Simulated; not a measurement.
**S2O (Disulfur monoxide) at r2SCAN/def2-TZVP**

What is the electronic atomisation energy of S2O (Disulfur monoxide) at r2SCAN/def2-TZVP? 

Program for the calculation: unnamed code.

32 further runs of the same task are left out: 32 set aside as unsound or not needed.

## (1) The molecule

S2O has 3 atoms, charge 0, and is taken as a singlet. As SMILES, `O=S=S`. Geometry: relaxed at PBE0-D4/def2-TZVP.

Bond lengths: O1–S2 1.453 Å, S2–S3 1.880 Å. Angles: O1–S2–S3 117.8°.

## (2) The energy at r2SCAN/def2-TZVP

molecule.yaml reads:

```yaml
crystal:
  periodic: [false, false, false]
  atoms:
    - {symbol: O, position_ang: [0.451630, 1.204020, 0.493170]}
    - {symbol: S, position_ang: [0.529120, -0.205510, 0.148940]}
    - {symbol: S, position_ang: [-0.980740, -0.998510, -0.642110]}
basis:
  gaussian:
    orbitals: def2-TZVP
hamiltonian:
  xc: {name: r2SCAN}
accuracy: high
output: {orbitals: {seedname: orbitals}}
```

Started as:

```console
$ dft run molecule.yaml --threads 1 --pin off --max-ram 3480MiB --events-out events.jsonl --progress --plain --runs-dir runs
```

The log of the run:

```text
Warning: RAYON_NUM_THREADS=1 ignored (pool sized by the plan → 1); use --threads N
Functional definition: r2SCAN
  name "r2SCAN"
  parameter k0 = 0.174
  parameter k1 = 0.065
  parameter a1 = 4.9479
  exchange = r2scan_x(k0 = k0, k1 = k1, a1 = a1)
  correlation = r2scan_c
1611 factors; integrals over basis functions are off by at most 3.8e-9 eV
mean field evaluation 1: about -23710.9346 eV, gradient 5.7e1 eV
mean field evaluation 2: about -23635.0181 eV, gradient 1.8e2 eV
mean field evaluation 4: about -23713.4610 eV, gradient 3.1e1 eV
mean field evaluation 8: about -23716.4474 eV, gradient 4.8e-1 eV
mean field evaluation 16: about -23716.4375 eV, gradient 3.8e-4 eV
mean field -23716.43753062 eV, -871.5630036716 hartree, gradient 2.8e-8 eV, S^2 0.000000; 0 other end points of the search recorded, 0 dependent functions left out
reference -23716.43753107 eV, -871.5630036883 hartree; 20, 20 occupied and 85, 85 virtual orbitals, 1611 factors
Total energy: -23716.43753107 eV, -871.5630036883 hartree
```

It took 7.5 s on 1 thread of Arm Neoverse V2, shared host; peak memory 0.24 GiB.

## (3) The O atom

in.yaml reads:

```yaml
crystal:
  periodic: [false, false, false]
  atoms:
    - {symbol: O, position_ang: [0.000000, 0.000000, 0.000000]}
basis:
  gaussian: {orbitals: def2-TZVP}
magnetization: {spin_polarized: true, initial_magnetization: 2}
hamiltonian: {xc: {name: r2SCAN}}
accuracy: high
```

Run the same way, it converges to -75.05861 Eh (log not shown).

## (4) The S atom

job.yaml reads:

```yaml
crystal:
  periodic: [false, false, false]
  atoms:
    - {symbol: S, position_ang: [0.000000, 0.000000, 0.000000]}
basis:
  gaussian:
    orbitals: def2-TZVP
hamiltonian:
  xc: {name: r2SCAN}
magnetization:
  spin_polarized: true
  initial_magnetization: 2
accuracy: high
```

Run the same way, it converges to -398.08366 Eh (log not shown).

## (5) Outcome

Level: r2SCAN/def2-TZVP.

```
                     quantity          value
       molecule: total energy  -871.56300 Eh
        molecule: HOMO energy       -7.13 eV
        molecule: LUMO energy       -4.70 eV
      molecule: HOMO–LUMO gap        2.43 eV
         O atom: total energy   -75.05861 Eh
                 O atom: ⟨S²⟩          2.005
         S atom: total energy  -398.08366 Eh
                 S atom: ⟨S²⟩          2.007
electronic atomisation energy       9.172 eV
```

Taking the molecule apart into free atoms costs 9.17 eV (885 kJ/mol), before zero-point energy and without spin-orbit coupling.
